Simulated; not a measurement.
# HfVS3: one candidate structure, part 2 of 3

Where does HfVS3 go from the start given, tetragonal perovskite type (P4mm, No. 99)?

DFT PBE, scalar-relativistic, plane waves, PAW.

**3. A loose first relaxation**

Contents of input.yaml:

```yaml
crystal:
  lattice:
    - [4.3294142941, 0.0, 0.0]
    - [0.0, 4.3294142941, 0.0]
    - [0.0, 0.0, 4.3836676061]
  atoms:
    - { symbol: Hf, position: [0.0, 0.0, 0.0] }
    - { symbol: V, position: [0.5, 0.5, 0.515], spin: 0.69 }
    - { symbol: S, position: [0.5, 0.5, 0.975] }
    - { symbol: S, position: [0.0, 0.5, 0.485] }
    - { symbol: S, position: [0.5, 0.0, 0.485] }
basis:
  ecutwfc: 420
kpoints:
  mp_grid: { grid: [4, 4, 4] }
hamiltonian:
  xc: pbe
scf:
  occupations: { method: gaussian, width: 0.1 }
  lower_state_search: "off"
output:
  forces: true
  stress: true
  eigenvalues: true
  populations: true
magnetization:
  spin_polarized: true
relax:
  adjacent_minimum: "off"
  f_tol: 0.04
  max_steps: 70
  cell: { stress_tol: 0.4 }
```

On the command line:

```
$ dft run input.yaml --threads 1 --pin off --max-ram 2560MiB --backend cpu --events-out ev --progress --plain --runs-dir out
```

Standard output:

```text
Warning: RAYON_NUM_THREADS=1 ignored (pool sized by the plan → 1); use --threads N
Engine: dft, x86_64-unknown-linux-gnu
Pseudopotentials: kind: paw
Pseudopotential: Hf, paw, valence charge 26, recommended cutoff 420 eV (normal), Hf.paw
Pseudopotential: V, paw, valence charge 13, recommended cutoff 420 eV (normal), V.paw
Pseudopotential: S, paw, valence charge 6, recommended cutoff 420 eV (normal), S.paw
Functional definition: PBE
  parameter kappa = 0.804
  parameter beta = 0.06672455060314922
  exchange = pbe_x(kappa = kappa, mu = beta*pi^2/3)
  correlation = pbe_c(beta = beta)
Crystal: 5 atoms, lattice volume = 82.167 Å³
Basis set: ecut = 420 eV, 1599 PW (Γ), exchange–correlation on 60×60×60 points (8 copies of the dense FFT grid, shifted against one another)
Bands: 35, of which v1, the nominal top of the filled ones, is band 29 counted from 1 (28 counted from 0)
Symmetry: 8 space group operations
Space group: P4mm (ITA 99), of the structure as read, at distance tolerance 4.3e-5 Å
Magnetic group: BNS 99.163 (UNI 823), of the structure as read, at distance tolerance 4.3e-5 Å
k-points: 18 of 64 (time reversal used)
Non-local potential: Hf, projectors of the file, l = 0: 3, l = 1: 2, l = 2: 2, l = 3: 3
Non-local potential: V, projectors of the file, l = 0: 3, l = 1: 2, l = 2: 3, l = 3: 1
Non-local potential: S, projectors of the file, l = 0: 2, l = 1: 2, l = 2: 2
PAW form: soft (Blöchl's): semilocal exchange-correlation on the pseudo side does not see the compensation charge
PAW one-centre angular grid: Hf, 590 points (default); XC on 64 Gauss nodes
PAW one-centre angular grid: V, 590 points (default); XC on 64 Gauss nodes
PAW one-centre angular grid: S, 110 points (default); XC on 64 Gauss nodes
Initial density: superposition of atomic densities (chi_scale 0.1, normalization cell, long waves kept (reshape's long-wave potential 0.00 eV rms))
Starting moments: Σ|m| = 0.69 μB on 1 of 5 sites
Initial wavefunctions: pseudopotential atomic-orbital guess
Functional: x = pbe(κ = 0.804, μ = 0.2195149727645171), c = pbe(β = 0.06672455060314922)
SCF iter   1: F=—  HF=-21341.422708 eV  |F-HF|=—  |Δ(HF+E_count)|=         —  Δρ=3.46e-2 (↑3.24e-2 ↓3.46e-2)  dr2=5.52e0  dr2_m=1.59e-2  M=0.756 μB ∫|m|=0.776 μB  β_m=0.30  ethr=3.10e-3  ⟨swp⟩=5.6  Hψ=4358  notcnv=0
preconditioner: auto → Kerker (q_TF=auto, 2.567 Å⁻¹)  [metal: Δε(μ)=0.017 eV  Ē_g=10.565 eV  σ=0.100 eV  W_gap=0.09  n_scr=26 (ndim 8)  ℏωp=26.2 eV  f_vac=0.000  D(μ)=5.41/eV (n_scr^D=56)]
spin=Collinear: Kerker preconditioning applied to the charge; magnetization (m = ρ↑ − ρ↓) channel mixes plain (no charge-response kernel on spin).
SCF iter   2: F=—  HF=-21340.881533 eV  |F-HF|=—  |Δ(HF+E_count)|=   5.41e-1  Δρ=2.76e-2 (↑2.76e-2 ↓1.94e-2)  dr2=1.62e0  dr2_m=4.52e-2  M=0.524 μB ∫|m|=0.554 μB  β_m=0.30  ethr=3.10e-3  ⟨swp⟩=2.5  Hψ=2011  notcnv=0  defer=38
SCF iter   3: F=—  HF=-21340.709490 eV  |F-HF|=—  |Δ(HF+E_count)|=   1.72e-1  Δρ=1.52e-2 (↑1.39e-2 ↓1.52e-2)  dr2=1.18e0  dr2_m=6.21e-3  M=0.649 μB ∫|m|=0.678 μB  β_m=0.30  ethr=2.85e-3  ⟨swp⟩=2.1  Hψ=1678  notcnv=0  defer=36
SCF iter   4: F=—  HF=-21340.512268 eV  |F-HF|=—  |Δ(HF+E_count)|=   1.97e-1  Δρ=5.67e-3 (↑5.67e-3 ↓5.38e-3)  dr2=1.97e-1  dr2_m=3.82e-3  M=0.643 μB ∫|m|=0.683 μB  β_m=0.30  ethr=2.07e-3  ⟨swp⟩=2.2  Hψ=1658  notcnv=0  defer=37
SCF iter   5: F=—  HF=-21340.491130 eV  |F-HF|=—  |Δ(HF+E_count)|=   2.11e-2  Δρ=3.78e-3 (↑3.78e-3 ↓2.85e-3)  dr2=2.69e-2  dr2_m=2.02e-3  M=0.651 μB ∫|m|=0.692 μB  β_m=1.00  ethr=3.45e-4  ⟨swp⟩=2.0  Hψ=2635  notcnv=0  defer=40
SCF iter   6: F=—  HF=-21340.491830 eV  |F-HF|=—  |Δ(HF+E_count)|=   7.00e-4  Δρ=1.89e-3 (↑1.78e-3 ↓1.89e-3)  dr2=3.80e-3  dr2_m=1.25e-3  M=0.688 μB ∫|m|=0.748 μB  β_m=1.00  ethr=4.72e-5  ⟨swp⟩=2.0  Hψ=1568  notcnv=0  defer=40
SCF iter   7: F=—  HF=-21340.491890 eV  |F-HF|=—  |Δ(HF+E_count)|=   6.01e-5  Δρ=1.35e-3 (↑1.35e-3 ↓9.68e-4)  dr2=3.06e-3  dr2_m=6.10e-4  M=0.712 μB ∫|m|=0.784 μB  β_m=1.00  ethr=6.67e-6  ⟨swp⟩=2.0  Hψ=2216  notcnv=0  defer=40
SCF iter   8: F=—  HF=-21340.492133 eV  |F-HF|=—  |Δ(HF+E_count)|=   2.43e-4  Δρ=7.63e-4 (↑7.63e-4 ↓6.66e-4)  dr2=9.24e-5  dr2_m=3.53e-4  M=0.734 μB ∫|m|=0.813 μB  β_m=1.00  ethr=5.37e-6  ⟨swp⟩=2.0  Hψ=2204  notcnv=0  defer=40
SCF iter   9: F=—  HF=-21340.492633 eV  |F-HF|=—  |Δ(HF+E_count)|=   5.00e-4  Δρ=7.72e-4 (↑7.72e-4 ↓4.63e-4)  dr2=1.51e-4  dr2_m=2.66e-4  M=0.752 μB ∫|m|=0.836 μB  β_m=1.00  ethr=1.62e-7  ⟨swp⟩=2.1  Hψ=2245  notcnv=0  defer=40
SCF iter  10: F=—  HF=-21340.493161 eV  |F-HF|=—  |Δ(HF+E_count)|=   5.28e-4  Δρ=7.02e-4 (↑1.20e-4 ↓7.02e-4)  dr2=8.45e-4  dr2_m=8.76e-5  M=0.761 μB ∫|m|=0.850 μB  β_m=0.30  ethr=1.62e-7  ⟨swp⟩=2.0  Hψ=2254  notcnv=0  defer=40
Mixer restart at iter 10: flushing history
spin-set hold released at iteration 10 (site moments contracting): the magnetisation degrees of freedom join the quasi-Newton model from the next iteration; the mixer history was flushed
SCF iter  11: F=—  HF=-21340.493606 eV  |F-HF|=—  |Δ(HF+E_count)|=   4.46e-4  Δρ=9.13e-4 (↑9.13e-4 ↓4.19e-4)  dr2=3.24e-4  dr2_m=3.30e-4  M=0.777 μB ∫|m|=0.864 μB  β_m=0.59  ethr=1.62e-7  ⟨swp⟩=2.0  Hψ=2231  notcnv=0  defer=40
SCF iter  12: F=—  HF=-21340.494143 eV  |F-HF|=—  |Δ(HF+E_count)|=   5.37e-4  Δρ=8.51e-4 (↑4.68e-4 ↓8.51e-4)  dr2=2.34e-4  dr2_m=3.23e-4  M=0.788 μB ∫|m|=0.876 μB  β_m=0.44  ethr=1.62e-7  ⟨swp⟩=2.1  Hψ=2242  notcnv=0  defer=40
SCF iter  13: F=—  HF=-21340.494573 eV  |F-HF|=—  |Δ(HF+E_count)|=   4.30e-4  Δρ=8.65e-4 (↑8.65e-4 ↓5.22e-4)  dr2=1.98e-4  dr2_m=3.58e-4  M=0.816 μB ∫|m|=0.903 μB  β_m=0.35  ethr=1.62e-7  ⟨swp⟩=2.0  Hψ=2224  notcnv=0  defer=41
SCF iter  14: F=—  HF=-21340.494837 eV  |F-HF|=—  |Δ(HF+E_count)|=   2.64e-4  Δρ=4.89e-4 (↑4.89e-4 ↓3.52e-4)  dr2=3.79e-5  dr2_m=1.28e-4  M=0.836 μB ∫|m|=0.921 μB  β_m=0.56  ethr=1.62e-7  ⟨swp⟩=2.0  Hψ=2252  notcnv=0  defer=42
SCF iter  15: F=—  HF=-21340.495135 eV  |F-HF|=—  |Δ(HF+E_count)|=   2.98e-4  Δρ=9.20e-5 (↑7.12e-5 ↓9.20e-5)  dr2=1.07e-5  dr2_m=3.34e-6  M=0.891 μB ∫|m|=0.971 μB  β_m=0.68  ethr=6.65e-8  ⟨swp⟩=2.8  Hψ=2404  notcnv=0  defer=42
SCF iter  16: F=—  HF=-21340.495091 eV  |F-HF|=—  |Δ(HF+E_count)|=   4.36e-5  Δρ=5.50e-5 (↑5.49e-5 ↓5.50e-5)  dr2=2.27e-6  dr2_m=1.87e-6  M=0.893 μB ∫|m|=0.971 μB  β_m=0.84  ethr=1.88e-8  ⟨swp⟩=2.2  Hψ=1987  notcnv=0  defer=42
SCF iter  17: F=—  HF=-21340.495099 eV  |F-HF|=—  |Δ(HF+E_count)|=   7.53e-6  Δρ=2.30e-5 (↑2.30e-5 ↓2.12e-5)  dr2=1.60e-7  dr2_m=3.25e-7  M=0.899 μB ∫|m|=0.972 μB  β_m=0.92  ethr=3.97e-9  ⟨swp⟩=2.1  Hψ=2269  notcnv=0  defer=42
SCF iter  18: F=—  HF=-21340.495100 eV  |F-HF|=—  |Δ(HF+E_count)|=   1.64e-6  Δρ=1.21e-5 (↑1.21e-5 ↓1.04e-5)  dr2=1.79e-7  dr2_m=6.75e-8  M=0.902 μB ∫|m|=0.972 μB  β_m=0.96  ethr=1.75e-10  ⟨swp⟩=7.9  Hψ=5413  notcnv=0
SCF iter  19: F=-21340.495100 eV  HF=-21340.495101 eV  |F-HF|=1.78e-8  |Δ(HF+E_count)|=   2.79e-7  Δρ=2.56e-6 (↑2.56e-6 ↓1.83e-6)  dr2=2.20e-8  dr2_m=1.06e-9  M=0.904 μB ∫|m|=0.973 μB  ethr=1.75e-10  ⟨swp⟩=2.2  Hψ=4766  notcnv=0
SCF 1 converged in 19 iterations: F = -21340.495100 eV  dr2 = 2.20e-8
relax step   1: F+E_penalty+E_count = -21340.49510049 eV  Δ(F+E_penalty+E_count) = +0.000e0 eV  max|allowed force component| = 3.941e0 eV/Å  Δτ_max = 0.0000 Å  P = +16.163 GPa  Ω = 82.167 Å³  (19 SCF iters, dr2 threshold 1.00e-7 eV, accepted)
[... from here on, the SCF cycles and remarks between the steps are left out ...]
relax step   2: F+E_penalty+E_count = -21341.38027213 eV  Δ(F+E_penalty+E_count) = -8.852e-1 eV  max|allowed force component| = 1.419e0 eV/Å  Δτ_max = 0.1053 Å  P = +1.987 GPa  Ω = 91.224 Å³  energy of the carried Pulay correction = -2.011e-3 eV  (16 SCF iters, dr2 threshold 5.00e-7 eV, accepted)
relax step   3: F+E_penalty+E_count = -21341.93007536 eV  Δ(F+E_penalty+E_count) = -5.498e-1 eV  max|allowed force component| = 2.136e0 eV/Å  Δτ_max = 0.1905 Å  P = +1.378 GPa  Ω = 93.505 Å³  energy of the carried Pulay correction = -2.484e-3 eV  (14 SCF iters, dr2 threshold 5.00e-7 eV, accepted)
relax step   4: F+E_penalty+E_count = -21342.48972045 eV  Δ(F+E_penalty+E_count) = -5.596e-1 eV  max|allowed force component| = 1.473e0 eV/Å  Δτ_max = 0.1906 Å  P = +2.242 GPa  Ω = 95.396 Å³  energy of the carried Pulay correction = -2.868e-3 eV  (12 SCF iters, dr2 threshold 5.00e-7 eV, accepted)
relax step   5: F+E_penalty+E_count = -21342.82755717 eV  Δ(F+E_penalty+E_count) = -3.378e-1 eV  max|allowed force component| = 1.024e0 eV/Å  Δτ_max = 0.1950 Å  P = +3.317 GPa  Ω = 98.327 Å³  energy of the carried Pulay correction = -3.447e-3 eV  (13 SCF iters, dr2 threshold 5.00e-7 eV, accepted)
relax step   6: F+E_penalty+E_count = -21342.95443638 eV  Δ(F+E_penalty+E_count) = -1.269e-1 eV  max|allowed force component| = 4.007e-1 eV/Å  Δτ_max = 0.2000 Å  P = -0.343 GPa  Ω = 105.953 Å³  energy of the carried Pulay correction = -4.870e-3 eV  (13 SCF iters, dr2 threshold 5.00e-7 eV, accepted)
relax step   7: F+E_penalty+E_count = -21342.98031960 eV  Δ(F+E_penalty+E_count) = -2.588e-2 eV  max|allowed force component| = 3.380e-1 eV/Å  Δτ_max = 0.0461 Å  P = +0.052 GPa  Ω = 104.802 Å³  energy of the carried Pulay correction = -4.662e-3 eV  (10 SCF iters, dr2 threshold 5.00e-7 eV, accepted)
relax step   8: F+E_penalty+E_count = -21343.07763089 eV  Δ(F+E_penalty+E_count) = -9.731e-2 eV  max|allowed force component| = 8.805e-1 eV/Å  Δτ_max = 0.0922 Å  P = +0.315 GPa  Ω = 105.255 Å³  energy of the carried Pulay correction = -4.744e-3 eV  (12 SCF iters, dr2 threshold 5.00e-7 eV, accepted)
relax step   9: F+E_penalty+E_count = -21343.20102784 eV  Δ(F+E_penalty+E_count) = -1.234e-1 eV  max|allowed force component| = 4.782e-1 eV/Å  Δτ_max = 0.1727 Å  P = +0.221 GPa  Ω = 102.344 Å³  energy of the carried Pulay correction = -4.211e-3 eV  (11 SCF iters, dr2 threshold 5.00e-7 eV, accepted)
relax step  10: F+E_penalty+E_count = -21343.25530124 eV  Δ(F+E_penalty+E_count) = -5.427e-2 eV  max|allowed force component| = 1.970e-1 eV/Å  Δτ_max = 0.0346 Å  P = +1.083 GPa  Ω = 102.494 Å³  energy of the carried Pulay correction = -4.239e-3 eV  (11 SCF iters, dr2 threshold 5.00e-7 eV, accepted)
relax step  11: F+E_penalty+E_count = -21343.26049582 eV  Δ(F+E_penalty+E_count) = -5.195e-3 eV  max|allowed force component| = 1.550e-1 eV/Å  Δτ_max = 0.0288 Å  P = -0.346 GPa  Ω = 104.094 Å³  energy of the carried Pulay correction = -4.534e-3 eV  (11 SCF iters, dr2 threshold 5.00e-7 eV, accepted)
relax step  12: F+E_penalty+E_count = -21343.26566535 eV  Δ(F+E_penalty+E_count) = -5.170e-3 eV  max|allowed force component| = 6.734e-2 eV/Å  Δτ_max = 0.0132 Å  P = -0.204 GPa  Ω = 104.448 Å³  energy of the carried Pulay correction = -4.598e-3 eV  (9 SCF iters, dr2 threshold 5.00e-7 eV, accepted)
relax step  13: F+E_penalty+E_count = -21343.26646981 eV  Δ(F+E_penalty+E_count) = -8.045e-4 eV  max|allowed force component| = 4.460e-2 eV/Å  Δτ_max = 0.0106 Å  P = -0.053 GPa  Ω = 103.954 Å³  energy of the carried Pulay correction = -4.508e-3 eV  (8 SCF iters, dr2 threshold 2.83e-7 eV, accepted)
relax step  14: F+E_penalty+E_count = -21343.26657521 eV  Δ(F+E_penalty+E_count) = -1.054e-4 eV  max|allowed force component| = 1.802e-3 eV/Å  Δτ_max = 0.0019 Å  P = -0.008 GPa  Ω = 103.951 Å³  energy of the carried Pulay correction = -4.508e-3 eV  (6 SCF iters, dr2 threshold 1.24e-7 eV, accepted)
relax step  15: F+E_penalty+E_count = -21343.39136396 eV  Δ(F+E_penalty+E_count) = -1.248e-1 eV  max|allowed force component| = 2.989e-2 eV/Å  Δτ_max = 0.0000 Å  P = +1.530 GPa  Ω = 103.951 Å³  stress off target by 3.80e0 GPa  SCF on the basis re-selected at this cell (its energy is not comparable with the rows above)  (10 SCF iters)
relax step  16: F+E_penalty+E_count = -21343.45047305 eV  Δ(F+E_penalty+E_count) = -5.911e-2 eV  max|allowed force component| = 2.467e-2 eV/Å  Δτ_max = 0.0248 Å  P = +0.767 GPa  Ω = 105.362 Å³  energy of the carried Pulay correction = -2.164e-4 eV  (9 SCF iters, dr2 threshold 5.00e-7 eV, accepted)
relax step  17: F+E_penalty+E_count = -21343.48136909 eV  Δ(F+E_penalty+E_count) = -3.090e-2 eV  max|allowed force component| = 7.960e-2 eV/Å  Δτ_max = 0.0352 Å  P = +0.012 GPa  Ω = 106.545 Å³  energy of the carried Pulay correction = -4.099e-4 eV  (9 SCF iters, dr2 threshold 5.00e-7 eV, accepted)
relax step  18: F+E_penalty+E_count = -21343.49686748 eV  Δ(F+E_penalty+E_count) = -1.550e-2 eV  max|allowed force component| = 1.883e-1 eV/Å  Δτ_max = 0.0302 Å  P = -0.665 GPa  Ω = 106.242 Å³  energy of the carried Pulay correction = -3.263e-4 eV  (19 SCF iters, dr2 threshold 4.42e-7 eV, accepted)
relax step  19: F+E_penalty+E_count = -21343.49790972 eV  Δ(F+E_penalty+E_count) = -1.042e-3 eV  max|allowed force component| = 8.966e-1 eV/Å  Δτ_max = 0.0741 Å  P = -1.609 GPa  Ω = 104.009 Å³  energy of the carried Pulay correction = +1.258e-4 eV  (12 SCF iters, dr2 threshold 5.00e-7 eV, accepted)
relax step  20: F+E_penalty+E_count = -21343.53146256 eV  Δ(F+E_penalty+E_count) = -3.355e-2 eV  max|allowed force component| = 2.327e-1 eV/Å  Δτ_max = 0.0450 Å  P = -0.313 GPa  Ω = 103.362 Å³  energy of the carried Pulay correction = +2.004e-4 eV  (11 SCF iters, dr2 threshold 5.00e-7 eV, accepted)
relax step  21: F+E_penalty+E_count = -21343.53828682 eV  Δ(F+E_penalty+E_count) = -6.824e-3 eV  max|allowed force component| = 6.217e-2 eV/Å  Δτ_max = 0.0129 Å  P = +0.002 GPa  Ω = 102.352 Å³  energy of the carried Pulay correction = +3.580e-4 eV  (9 SCF iters, dr2 threshold 5.00e-7 eV, accepted)
relax step  22: F+E_penalty+E_count = -21343.53866479 eV  Δ(F+E_penalty+E_count) = -3.780e-4 eV  max|allowed force component| = 2.065e-2 eV/Å  Δτ_max = 0.0039 Å  P = +0.058 GPa  Ω = 102.154 Å³  energy of the carried Pulay correction = +3.896e-4 eV  (7 SCF iters, dr2 threshold 2.42e-7 eV, accepted)
relax step  23: F+E_penalty+E_count = -21343.54082926 eV  Δ(F+E_penalty+E_count) = -2.164e-3 eV  max|allowed force component| = 1.992e-2 eV/Å  Δτ_max = 0.0000 Å  P = +0.108 GPa  Ω = 102.154 Å³  stress off target by 1.75e-1 GPa  SCF on the basis re-selected at this cell (its energy is not comparable with the rows above)  (8 SCF iters)
basis re-selected at this cell: Δ(F+E_penalty+E_count) = -2.164e-3 eV, ΔP = +0.051 GPa vs the last step (what re-selecting the basis moved, of the pressure what is left beyond the Pulay correction that the steps carried, after the strain that the cell walked since its last selection, with what the two solves' SCF thresholds leave and, on support functions, any second-order correction that the steps lacked; it is no measure of the basis error at this ecutwfc). The dense FFT grid was sized anew with the basis: this SCF ran on 30×30×45 points, the steps before it on 30×30×40, so part of this shift can come from that change (see relax.cell in the input reference). This SCF's stress stands 1.75e-1 GPa from its target on what of the cell is left free (relax.cell.stress_tol is 4.00e-1 GPa) and its largest allowed force component is 1.99e-2 eV/Å (relax.f_tol is 4.00e-2 eV/Å): within both. The SCF that opened basis_selection 3 on the relax_step rows held site moments apart from the step before it or from the last such SCF, and the relaxation stands in the state that it held: that need not be the state that the run set out in. Its row bears moments_apart
SCF converged after 8 iterations
Magnetization: 2.0243 μB (29.5121 up, 27.4879 down)
Absolute magnetization: 2.4216 μB (∫|ρ↑−ρ↓|, with the PAW one-centre terms)
Spin contamination: 0.1641 ħ² per cell (⟨S²⟩ above its minimum at these occupations)
Per-site moments (μB) at R_I (Å): [(-0.011930348981289385, 1.053161998861948), (1.6206366310559972, 0.9591045352153695), (-0.0005517853292807772, 0.9591045352153695), (-0.035060760010312914, 0.9725653723537785), (-0.03506076001031249, 0.9725653723537783)]
Free energy (F): -21343.540829 eV
Harris-Foulkes:  -21343.540829 eV  (|F-HF|=1.16e-10)
Internal energy: -21343.527094 eV  (E = F + TS)
E sigma→0 (E₀):  -21343.533962 eV
Entropy (-TS):   -0.013735 eV (-2.747 meV/atom)
Fermi energy:    11.052461 eV
--- Per-component energies (eV) ---
  E_band       = -408.056444
  E_kinetic    = 1080.018173
  E_local      = -9043.266877  (includes V_loc(G=0)·N_el)
  E_nonlocal   = -1202.111165
  E_hartree    = 4119.112815
  E_xc         = -720.959017
  E_vxc        = -692.894257  (∫ρ·V_xc dr)
  E_paw        = -9841.447374  (= ΣΔE_a)
  E_vpaw       = 1211.971453  (= ΣTr[D̂ρ^β])
  E_aug_tail   = 0.000269  (compensation charges beyond the density's cutoff)
  E_ewald      = -5734.873919
  E_smearing   = -0.013735  (= −TS)
  E_closure    = -0.000000  (closes the sum)
  Σ components = -21343.540829   (vs F -21343.540829, Δ=0.00e0)
--- Forces (eV/Å), atoms counted from 1 ---
  atom   1  Hf     0.00000000     0.00000000    -0.01733617
  atom   2  V      0.00000000     0.00000000    -0.01830705
  atom   3  S      0.00000000     0.00000000     0.01991800
  atom   4  S      0.00000000     0.00000000     0.00785479
  atom   5  S     -0.00000000    -0.00000000     0.00785479
  max |Σ_I F_I| component: 1.56e-5 eV/Å
--- Stress (GPa, compression-positive) ---
        0.075085      -0.000000      -0.000000
       -0.000000       0.075085       0.000000
       -0.000000       0.000000       0.174733
  P = ⅓ Tr σ = 0.1083 GPa (1.083 kbar)
--- Band table (eV; the first three rows and the last of 36) ---
  k-point 0 ↑: bands = ["-54.2114", "-52.7471", "-28.1298", "-28.0941", "-28.0941", "-21.3771", "-21.3771", "-21.3428", "-4.6226", "-2.7845", "-2.7359", "-2.7359", "-2.7247", "-2.7170", "-2.7060", "-2.7060", "-2.1702", "-1.4066", "4.1954", "4.5753", "4.5753", "6.3193", "7.6464", "7.7208", "7.7208", "8.8148", "8.8148", "9.7881", "10.1624", "11.4421", "11.5081", "11.6445", "12.6394", "12.6394", "12.8780"]
[... 3 lines left out ...]
--- Relaxed structure (21 steps of the walk, 21 accepted, 2 SCFs on fresh bases) ---
  F+E_penalty+E_count = -21343.54082926 eV   max|allowed force component| = 1.992e-2 eV/Å   (the final SCF, on the basis selected at the relaxed cell)
  cell:  # Å, volume = 102.1544 Å³
    - [4.0833897494648355, -1.3425661788936266e-33, -6.089496597124663e-33]
    - [-1.3425661788936266e-33, 4.083389749464835, 0.0]
    - [-6.16580607835333e-33, 0.0, 6.126543900288029]
  atoms:
    - { symbol: Hf, position: [-1.9573298325485005e-33, 1.5648575071982808e-82, 0.1389409590726847] }
    - { symbol: V, position: [0.5, 0.5, 0.5816193754056063] }
    - { symbol: S, position: [0.5, 0.5, 0.9611321874239941] }
    - { symbol: S, position: [3.936902049557779e-33, 0.5, 0.38915373904885725] }
    - { symbol: S, position: [0.5, 1.9319910186327242e-67, 0.38915373904885725] }
--- Löwdin populations: 5 sites ---
  site symbol       q [e]    m [muB]
     0     Hf     25.2973    -0.0391
     1      V     12.3757     2.1191
     2      S      6.5715     0.0058
     3      S      6.2033    -0.0744
     4      S      6.2033    -0.0744
  spilling = 0.006121 (of n_electrons = 57.000000)
```

It took 93 s on 1 thread of AMD EPYC 9R45 (Zen 5), shared host; peak memory 0.49 GiB.

The steps of the relaxation:

```
step  E - E(step 1) (eV/cell)  largest force component (eV/Å)  pressure (GPa)  volume (Å³)
   1                   0.0000                          3.9411           16.16        82.17
   2                  -0.8852                          1.4194            1.99        91.22
   3                  -1.4350                          2.1357            1.38        93.50
   4                  -1.9946                          1.4731            2.24        95.40
   5                  -2.3325                          1.0236            3.32        98.33
   6                  -2.4593                          0.4007           -0.34       105.95
   7                  -2.4852                          0.3380            0.05       104.80
   8                  -2.5825                          0.8805            0.31       105.25
   9                  -2.7059                          0.4782            0.22       102.34
  10                  -2.7602                          0.1970            1.08       102.49
  11                  -2.7654                          0.1550           -0.35       104.09
  12                  -2.7706                          0.0673           -0.20       104.45
  13                  -2.7714                          0.0446           -0.05       103.95
  14                  -2.7715                          0.0018           -0.01       103.95
  15                  -2.8963                          0.0299            1.53       103.95
  16                  -2.9554                          0.0247            0.77       105.36
  17                  -2.9863                          0.0796            0.01       106.55
  18                  -3.0018                          0.1883           -0.66       106.24
  19                  -3.0028                          0.8966           -1.61       104.01
  20                  -3.0364                          0.2327           -0.31       103.36
  21                  -3.0432                          0.0622            0.00       102.35
  22                  -3.0436                          0.0207            0.06       102.15
  23                  -3.0457                          0.0199            0.11       102.15
```

Step 1 is the start. Steps 15, 23 each repeat the geometry before them on a plane-wave basis chosen anew, so the energy can jump there without any move.

|  | before | after | change |
| --- | --- | --- | --- |
| a (Å) | 4.329 | 4.083 | -5.7 % |
| b (Å) | 4.329 | 4.083 | -5.7 % |
| c (Å) | 4.384 | 6.127 | +39.8 % |
| volume (Å³/atom) | 16.43 | 20.43 | +24.3 % |
| shortest distance (Å) | 2.016 | 2.325 | +15.3 % |
| space group (0.01 Å) | P4mm | P4mm | same |


The run keeps the 8 symmetry operations of the start, so it could not have lowered the symmetry.

Per atom:

```tsv
atom	moment in the atom's sphere (μB)	Löwdin electrons
Hf1	-0.01	25.30
V2	1.62	12.38
S3	0.00	6.57
S4	-0.04	6.20
S5	-0.04	6.20
```

The Löwdin counts miss 0.35 of the 57 electrons, which the atomic orbitals do not span, so they are no charges.

[end of part 2 of 3]
